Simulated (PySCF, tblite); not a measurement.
# C7H14BFS: geometry, infrared bands and NMR shifts

Wanted: the infrared bands and NMR shifts of C7H14BFS (`CS/C(=C\F)[C@@H](C)B(C)C`), by calculation.

Computed with tblite 0.8.0 and PySCF 2.14.0, with density-fitted response routines of our own, on a single molecule in the gas phase. Atoms count from 0, in the outputs and in this text.

## (1) The starting structure

24 atoms, charge 0, multiplicity 1; geometry from: force field or distance geometry start.

Bonds of the start (Å): C0–S1 1.81, S1–C2 1.79, C2–C3 1.31, C3–F4 1.36, C2–C5 1.52, C5–C6 1.49, C5–B7 1.57, B7–C8 1.58, B7–C9 1.60, C0–H10 1.10, C0–H11 1.12, C0–H12 1.12, C3–H13 1.08, C5–H14 1.13, C6–H15 1.10, C6–H16 1.12, C6–H17 1.12, C8–H18 1.11, C8–H19 1.09, C8–H20 1.13, C9–H21 1.09, C9–H22 1.13, C9–H23 1.11.

## (2) Geometry optimisation with GFN2-xTB

Job settings and geometry (Å):

```
{"job": {"kind": "relax", "xc": "GFN2-xTB", "basis": "xTB"}, "charge": 0, "multiplicity": 1}
C      3.898500     0.597200    -0.514800
S      2.258000     0.561700    -1.276400
C      0.955100     0.133100    -0.127100
C      1.147200    -0.114500     1.148900
F      2.360500    -0.099200     1.759300
C     -0.457200     0.081400    -0.698700
C     -0.510000    -0.938400    -1.778200
B     -1.521200    -0.050800     0.442500
C     -2.729200    -1.076900     0.450500
C     -1.771200     1.282600     1.299200
H      3.910300     1.037000     0.497900
H      4.281500    -0.460100    -0.500700
H      4.623700     1.154100    -1.155000
H      0.297800    -0.367600     1.765300
H     -0.608900     1.102700    -1.163500
H     -1.537700    -1.199800    -2.075600
H     -0.012000    -1.872200    -1.422700
H      0.005200    -0.558700    -2.700000
H     -3.597500    -0.668200    -0.113000
H     -2.477200    -2.093000     0.145000
H     -3.075700    -1.123500     1.529800
H     -2.110700     0.964500     2.283900
H     -0.791500     1.828000     1.396500
H     -2.549600     1.900200     0.814400
```

On the command line:

```console
$ OMP_NUM_THREADS=1 python probes_run.py task.json out
```

One launch serves the whole session: the jobs run in the order shown.

Log:

```text
step      E/eV     max force
  0    -850.83119    2.089
  1    -851.11129    1.224
  2    -851.21993    0.713
  3    -851.27423    0.607
  4    -851.31318    0.364
  5    -851.33130    0.296
  6    -851.34730    0.393
  7    -851.36700    0.407
  8    -851.38143    0.263
  9    -851.39050    0.184
 10    -851.39775    0.196
 11    -851.40626    0.320
 12    -851.41580    0.339
 13    -851.42464    0.203
 14    -851.43207    0.178
 15    -851.43941    0.218
 16    -851.44716    0.321
 17    -851.45396    0.260
 18    -851.45888    0.131
 19    -851.46235    0.140
 20    -851.46545    0.176
 21    -851.46896    0.195
 22    -851.47317    0.144
 23    -851.47834    0.181
 24    -851.48474    0.213
 25    -851.49192    0.269
 26    -851.49840    0.216
 27    -851.50355    0.173
 28    -851.50784    0.153
 29    -851.51156    0.155
 30    -851.51495    0.149
 31    -851.51786    0.127
 32    -851.52021    0.104
 33    -851.52217    0.097
 34    -851.52386    0.090
 35    -851.52531    0.082
 36    -851.52666    0.081
 37    -851.52804    0.080
 38    -851.52944    0.099
 39    -851.53084    0.098
 40    -851.53216    0.086
 41    -851.53356    0.083
 42    -851.53480    0.083
 43    -851.53637    0.104
 44    -851.53756    0.075
 45    -851.53838    0.058
 46    -851.53904    0.065
 47    -851.53985    0.101
 48    -851.54070    0.096
 49    -851.54136    0.058
 50    -851.54181    0.047
 51    -851.54225    0.061
 52    -851.54278    0.086
 53    -851.54332    0.073
 54    -851.54373    0.040
 55    -851.54400    0.036
 56    -851.54426    0.055
 57    -851.54456    0.060
 58    -851.54484    0.035
 59    -851.54508    0.038
 60    -851.54534    0.045
 61    -851.54575    0.079
 62    -851.54640    0.091
 63    -851.54709    0.060
 64    -851.54766    0.048
 65    -851.54815    0.048
 66    -851.54865    0.073
 67    -851.54914    0.062
 68    -851.54949    0.051
 69    -851.54975    0.042
 70    -851.55005    0.053
 71    -851.55041    0.065
 72    -851.55071    0.048
 73    -851.55090    0.035
 74    -851.55102    0.033
 75    -851.55120    0.041
 76    -851.55154    0.057
 77    -851.55193    0.057
 78    -851.55229    0.061
 79    -851.55256    0.054
 80    -851.55287    0.049
 81    -851.55334    0.071
 82    -851.55393    0.068
 83    -851.55444    0.048
 84    -851.55479    0.051
 85    -851.55507    0.052
 86    -851.55543    0.057
 87    -851.55589    0.052
 88    -851.55649    0.039
 89    -851.55669    0.038
 90    -851.55703    0.029
 91    -851.55724    0.032
 92    -851.55739    0.025
 93    -851.55747    0.021
 94    -851.55753    0.020
 95    -851.55758    0.016
 96    -851.55764    0.017
 97    -851.55771    0.018
 98    -851.55782    0.024
 99    -851.55792    0.024
100    -851.55802    0.023
101    -851.55812    0.020
102    -851.55819    0.018
103    -851.55826    0.017
104    -851.55831    0.019
105    -851.55838    0.019
106    -851.55846    0.016
107    -851.55856    0.022
108    -851.55866    0.028
109    -851.55879    0.031
110    -851.55895    0.030
111    -851.55915    0.036
112    -851.55938    0.040
113    -851.55965    0.051
114    -851.56002    0.060
115    -851.56048    0.053
116    -851.56090    0.046
117    -851.56112    0.037
118    -851.56132    0.039
119    -851.56148    0.032
120    -851.56172    0.030
121    -851.56185    0.027
122    -851.56197    0.027
123    -851.56205    0.022
124    -851.56213    0.020
125    -851.56219    0.017
126    -851.56224    0.013
127    -851.56229    0.015
128    -851.56234    0.015
129    -851.56239    0.011
130    -851.56242    0.012
131    -851.56246    0.014
132    -851.56253    0.024
133    -851.56262    0.030
134    -851.56272    0.029
135    -851.56284    0.021
136    -851.56296    0.021
137    -851.56309    0.022
138    -851.56320    0.026
139    -851.56330    0.021
140    -851.56340    0.021
141    -851.56351    0.022
142    -851.56361    0.020
143    -851.56371    0.019
144    -851.56379    0.018
145    -851.56389    0.020
146    -851.56399    0.021
147    -851.56408    0.017
148    -851.56415    0.015
149    -851.56420    0.013
150    -851.56425    0.014
151    -851.56430    0.014
152    -851.56433    0.011
153    -851.56436    0.012
154    -851.56439    0.013
155    -851.56442    0.010
156    -851.56444    0.010
157    -851.56447    0.010
```

The steps of the relaxation: (not every step is listed)

```
step  energy from step 0 (eV)  largest force (eV/Å)
   0                   0.0000                2.0886
   1                  -0.2801                1.2244
   2                  -0.3887                0.7126
   3                  -0.4430                0.6073
   4                  -0.4820                0.3642
   5                  -0.5001                0.2965
   6                  -0.5161                0.3930
   7                  -0.5358                0.4069
   8                  -0.5502                0.2630
  22                  -0.6420                0.1441
  36                  -0.6955                0.0814
  50                  -0.7106                0.0473
  64                  -0.7165                0.0476
  78                  -0.7211                0.0606
  92                  -0.7262                0.0246
 106                  -0.7273                0.0164
 120                  -0.7305                0.0299
 134                  -0.7315                0.0292
 148                  -0.7330                0.0150
 152                  -0.7331                0.0107
 153                  -0.7332                0.0123
 154                  -0.7332                0.0127
 155                  -0.7332                0.0105
 156                  -0.7332                0.0102
 157                  -0.7333                0.0099
```

Distances of close pairs at the start and the end, largest changes first:

```
  bond  before (Å)  after (Å)  change (Å)
 C5–C6       1.486      1.536      +0.050
C8–H20       1.135      1.087      -0.047
C0–H11       1.125      1.085      -0.040
C9–H22       1.125      1.087      -0.039
C5–H14       1.132      1.099      -0.034
C6–H17       1.122      1.088      -0.034
 C5–B7       1.566      1.597      +0.031
C0–H12       1.116      1.086      -0.030
```

The end geometry stands in the next job.

## (3) Vibrational analysis with GFN2-xTB

Job settings and geometry (Å):

```
{"job": {"kind": "ir", "xc": "GFN2-xTB", "basis": "xTB"}, "charge": 0, "multiplicity": 1}
C      3.690128     0.848698    -0.422813
S      2.035295     1.138746    -1.111232
C      0.935411     0.145110    -0.158185
C      1.193249    -0.536883     0.950468
F      2.385924    -0.595115     1.589026
C     -0.447558     0.072803    -0.766976
C     -0.505476    -1.145240    -1.700560
B     -1.586395     0.174366     0.348150
C     -2.720615    -0.912801     0.449355
C     -1.574330     1.402313     1.333128
H      3.749520     1.239489     0.587422
H      3.909651    -0.213671    -0.438392
H      4.377370     1.382611    -1.072241
H      0.443383    -1.122295     1.460850
H     -0.542785     0.963913    -1.402264
H     -1.455078    -1.169470    -2.228356
H     -0.397316    -2.067349    -1.134832
H      0.295211    -1.098168    -2.436316
H     -3.255590    -1.012897    -0.493601
H     -2.293857    -1.895917     0.645404
H     -3.455653    -0.713954     1.225250
H     -1.587331     1.072625     2.371162
H     -0.724485     2.067955     1.206495
H     -2.480408     1.994898     1.206615
```

Log:

```text
mode    cm-1     km/mol
  1      21.3      1.16
  2      31.3      0.23
  3      51.4      4.94
  4      68.4      0.05
  5      91.9      4.17
  6     107.9      2.06
  7     157.7      0.43
  8     185.1      3.62
  9     205.2      0.20
 10     214.8      1.04
 11     232.7      1.21
 12     246.6      0.37
 13     249.5      0.30
 14     287.6      0.47
 15     325.3      1.77
 16     357.1      1.75
 17     435.9      0.68
 18     525.4      0.60
 19     568.8      4.74
 20     654.2      8.01
 21     686.0      3.17
 22     714.5      0.24
 23     728.7      4.24
 24     733.7     10.84
 25     852.9     15.93
 26     866.9      1.03
 27     869.8     96.23
 28     937.8      0.63
 29     956.6      3.25
 30     982.2      5.09
 31    1009.8     26.16
 32    1035.4    177.25
 33    1067.6     65.92
 34    1124.2     32.06
 35    1146.2     84.35
 36    1167.8    138.99
 37    1225.6     53.38
 38    1259.3     63.19
 39    1281.4      9.62
 40    1317.0      1.45
 41    1383.3     49.34
 42    1389.1     23.96
 43    1405.6      4.54
 44    1448.6      5.03
 45    1452.8      6.87
 46    1482.5      1.37
 47    1484.3      0.30
 48    1485.3      4.00
 49    1491.7      0.26
 50    1502.9      3.45
 51    1507.6      3.91
 52    1686.1     54.87
 53    2899.5     19.69
 54    3000.7      8.98
 55    3005.8     32.56
 56    3019.4      3.33
 57    3022.4     49.88
 58    3025.2      8.13
 59    3038.5     31.31
 60    3041.5     26.35
 61    3043.6     42.27
 62    3043.8      0.92
 63    3044.3     45.49
 64    3052.5      4.58
 65    3054.2      4.95
 66    3077.7     17.57
```

Which atoms move in the most intense modes:

```
cm⁻¹  km/mol                        atoms
 870    96.2            B7 23 %, H19 18 %
1035   177.2   C3 31 %, F4 21 %, H14 17 %
1068    65.9    C5 28 %, B7 19 %, C6 18 %
1146    84.3   B7 34 %, C5 19 %, H14 13 %
1168   139.0            B7 57 %, H14 13 %
1226    53.4  C5 32 %, H13 23 %, H14 20 %
1259    63.2  H13 56 %, H14 14 %, C5 12 %
1686    54.9             C2 49 %, C3 47 %
```

## (4) Nuclear shieldings: PBE0/pcSseg-1

Same as in step 3 but for these lines:

```diff
@@ -1,2 +1,2 @@
-{"job": {"kind": "ir", "xc": "GFN2-xTB", "basis": "xTB"}, "charge": 0, "multiplicity": 1}
+{"job": {"kind": "nmr", "xc": "PBE0", "basis": "pcSseg-1"}, "charge": 0, "multiplicity": 1}
 C      3.690128     0.848698    -0.422813
```

With the program's defaults for keys left out, this is: GIAO PBE0/pcSseg-1 NMR shielding, non-relativistic, gas phase.

Log:

```text
coarse grid: 20080 points
cycle   1  E = -797.2101991526  dE =  9.844e-01  |g| = 6.246e-01  |ddm| = 4.366e+00
cycle   2  E = -797.1905446407  dE =  1.965e-02  |g| = 7.206e-01  |ddm| = 1.111e+00
cycle   3  E = -797.2990368527  dE = -1.085e-01  |g| = 8.730e-02  |ddm| = 6.170e-01
cycle   4  E = -797.3002348950  dE = -1.198e-03  |g| = 3.746e-02  |ddm| = 8.713e-02
cycle   5  E = -797.3005330204  dE = -2.981e-04  |g| = 8.436e-03  |ddm| = 4.085e-02
cycle   6  E = -797.3005477745  dE = -1.475e-05  |g| = 4.539e-03  |ddm| = 1.526e-02
cycle   7  E = -797.3005523513  dE = -4.577e-06  |g| = 1.008e-03  |ddm| = 5.007e-03
final grid: 188224 points
cycle   8  E = -797.3666071602  dE = -5.884e-05  |g| = 1.205e-02  |ddm| = 4.023e-02
cycle   9  E = -797.3665847665  dE =  2.239e-05  |g| = 1.566e-02  |ddm| = 2.562e-02
cycle  10  E = -797.3666423241  dE = -5.756e-05  |g| = 1.911e-03  |ddm| = 1.588e-02
cycle  11  E = -797.3666430128  dE = -6.887e-07  |g| = 3.371e-04  |ddm| = 1.890e-03
cycle  12  E = -797.3666430330  dE = -2.021e-08  |g| = 1.693e-04  |ddm| = 5.636e-04
cycle  13  E = -797.3666430403  dE = -7.308e-09  |g| = 4.375e-05  |ddm| = 2.212e-04
cycle  14  E = -797.3666430407  dE = -4.356e-10  |g| = 1.005e-05  |ddm| = 4.484e-05
converged SCF energy = -797.3666430407

GIAO shielding tensors (ppm)
atom      isotropic    diamagn.    paramagn.     s11        s22        s33       span
  0 C      165.389     251.439     -86.050    149.906    164.697    181.563     31.657
  1 S      479.820    1058.712    -578.892    347.706    396.515    695.240    347.533
  2 C       49.643     267.707    -218.063    -36.411     49.221    136.120    172.531
  3 C       34.419     254.331    -219.912    -48.433     68.650     83.041    131.475
  4 F      322.444     473.647    -151.204    247.970    305.400    413.961    165.991
  5 C      146.867     251.001    -104.134    133.091    143.712    163.796     30.705
  6 C      163.839     247.665     -83.826    148.636    159.456    183.426     34.790
  7 B       10.202     188.658    -178.456    -50.536    -34.218    115.360    165.896
  8 C      173.272     253.470     -80.198    150.970    183.356    185.489     34.519
  9 C      170.613     253.452     -82.838    150.584    175.968    185.287     34.704
 10 H       28.470      30.854      -2.384     23.454     27.188     34.769     11.314
 11 H       28.772      30.868      -2.095     24.115     27.331     34.871     10.756
 12 H       29.926      28.187       1.739     24.958     26.792     38.027     13.070
 13 H       25.589      34.620      -9.031     21.954     24.192     30.621      8.666
 14 H       30.313      34.403      -4.090     27.105     30.542     33.293      6.188
 15 H       30.450      31.530      -1.080     26.024     28.220     37.105     11.082
 16 H       30.778      32.378      -1.600     28.320     28.584     35.430      7.110
 17 H       29.910      30.841      -0.931     24.726     30.376     34.629      9.903
 18 H       30.865      30.616       0.249     25.906     30.531     36.158     10.252
 19 H       31.017      31.979      -0.962     26.872     30.733     35.447      8.574
 20 H       30.622      29.907       0.715     26.673     29.544     35.647      8.974
 21 H       30.679      31.031      -0.353     27.497     29.094     35.445      7.948
 22 H       30.438      33.498      -3.060     25.688     31.238     34.389      8.700
 23 H       30.916      29.675       1.241     26.850     28.986     36.912     10.062
```

Run time: 62 s. Hardware: 1 thread of Arm Neoverse V1, shared host; peak memory 1.2 GiB.

The references, computed at this level on geometries of the same kind, shield at (ppm): 1H TMS 31.72, 13C TMS 186.9, 19F CFCl3 170.9, 11B BF3·OEt2 100.1, 33S CS2 504. Their shielding less the atom's gives the shift. The references are single molecules in the gas phase, so shifts against H2O, NH3, PH3, H3PO4 or CFCl3 are not on the usual liquid scales and can be off by tens of ppm. Atoms listed in one row are averaged.

```
                       atoms                                environment  σ (ppm)  δ (ppm)  δ scaled to CDCl3
                          C3                                  alkene CH     34.4    152.5              146.9
                          C2            fully substituted alkene carbon     49.6    137.3              127.7
                          C5                 allylic sp3 CH bonded to B    146.9     40.1               37.2
                          C6                              methyl carbon    163.8     23.1               20.6
                          C0                  methyl carbon bonded to S    165.4     21.5               14.7
                      C8, C9                  methyl carbon bonded to B    171.9     15.0               12.7
                         H13                   hydrogen on an alkene CH    25.59     6.13               5.88
               H10, H11, H12    hydrogen on a methyl carbon bonded to S    29.06     2.66               2.61
                         H14  hydrogen on an allylic sp3 CH bonded to B    30.31     1.40               1.43
               H15, H16, H17                hydrogen on a methyl carbon    30.38     1.34               1.37
H18, H19, H20, H21, H22, H23    hydrogen on a methyl carbon bonded to B    30.76     0.96               1.01
                          S1                             sulfide sulfur      480       24                  –
                          F4                           vinylic fluorine    322.4   -151.5                  –
                          B7                        boron bonded to 3 C     10.2     89.9                  –
```

The scaled column applies a straight-line fit of computed shieldings to shifts measured in CDCl3, with any fitted terms for Cl, Br or S neighbours, and one for carbons that bear F (root-mean-square error 0.16 ppm for H, 1.9 ppm for C).

The run also stored atomic charges by several schemes (e):

```
 atoms  Mulliken    IAO  Hirshfeld  ESP fit
    C0     -0.37  -0.51      -0.12    -0.45
    S1      0.06   0.15       0.03    -0.12
    C2     -0.43  -0.14      -0.03    -0.06
    C3      0.33   0.08       0.01     0.12
    F4     -0.29  -0.28      -0.08    -0.20
    C5     -0.43  -0.24      -0.09    -0.16
    C6     -0.17  -0.41      -0.12    -0.22
    B7      0.44   0.34       0.21     0.69
C8, C9     -0.49  -0.58      -0.20    -0.73
```

Mayer bond orders: C0–S1 0.99, S1–C2 1.07, C2–C3 1.76, C3–F4 0.92, C2–C5 1.01, C5–C6 1.04, C5–B7 0.89, B7–C8 1.06, B7–C9 1.10.

## (5) Outcome

| quantity | value |
| --- | --- |
| strongest single infrared mode (GFN2-xTB) | 1035 cm⁻¹, 177 km/mol |
| zero-point energy (GFN2-xTB) | 121.6 kcal/mol |
| 13C shifts against TMS (PBE0/pcSseg-1, means over atoms taken as alike) | 152.5, 137.3, 40.1, 23.1, 21.5, 15.0 ppm |
| 1H shifts against TMS (PBE0/pcSseg-1, means over atoms taken as alike) | 6.13, 2.66, 1.40, 1.34, 0.96 ppm |
| 33S shifts against CS2 (PBE0/pcSseg-1) | 24 ppm |
| 19F shifts against CFCl3 (PBE0/pcSseg-1) | -151.5 ppm |
| 11B shifts against BF3·OEt2 (PBE0/pcSseg-1) | 89.9 ppm |

In words: The optimisation took 157 steps and gained 0.733 eV; among the close pairs (by a distance rule), C5–C6 changed most, from 1.486 to 1.536 Å. No mode is imaginary among the 66: a minimum at this level. The strongest single mode, at 1035 cm⁻¹, has its largest shares on C3, F4 and H14 (the list is cut at 3 atoms). Unscaled tight-binding wavenumbers are off by several per cent, some by more. Its intensities can rank the bands wrongly. H13 (hydrogen on an alkene CH) lies farthest downfield among hydrogen, at 6.13 ppm; a vinylic proton, deshielded by the sp2 carbon and the C=C anisotropy. At PBE0/pcSseg-1: Shielding is most anisotropic at S1 (span 348 ppm, paramagnetic term -579 ppm).
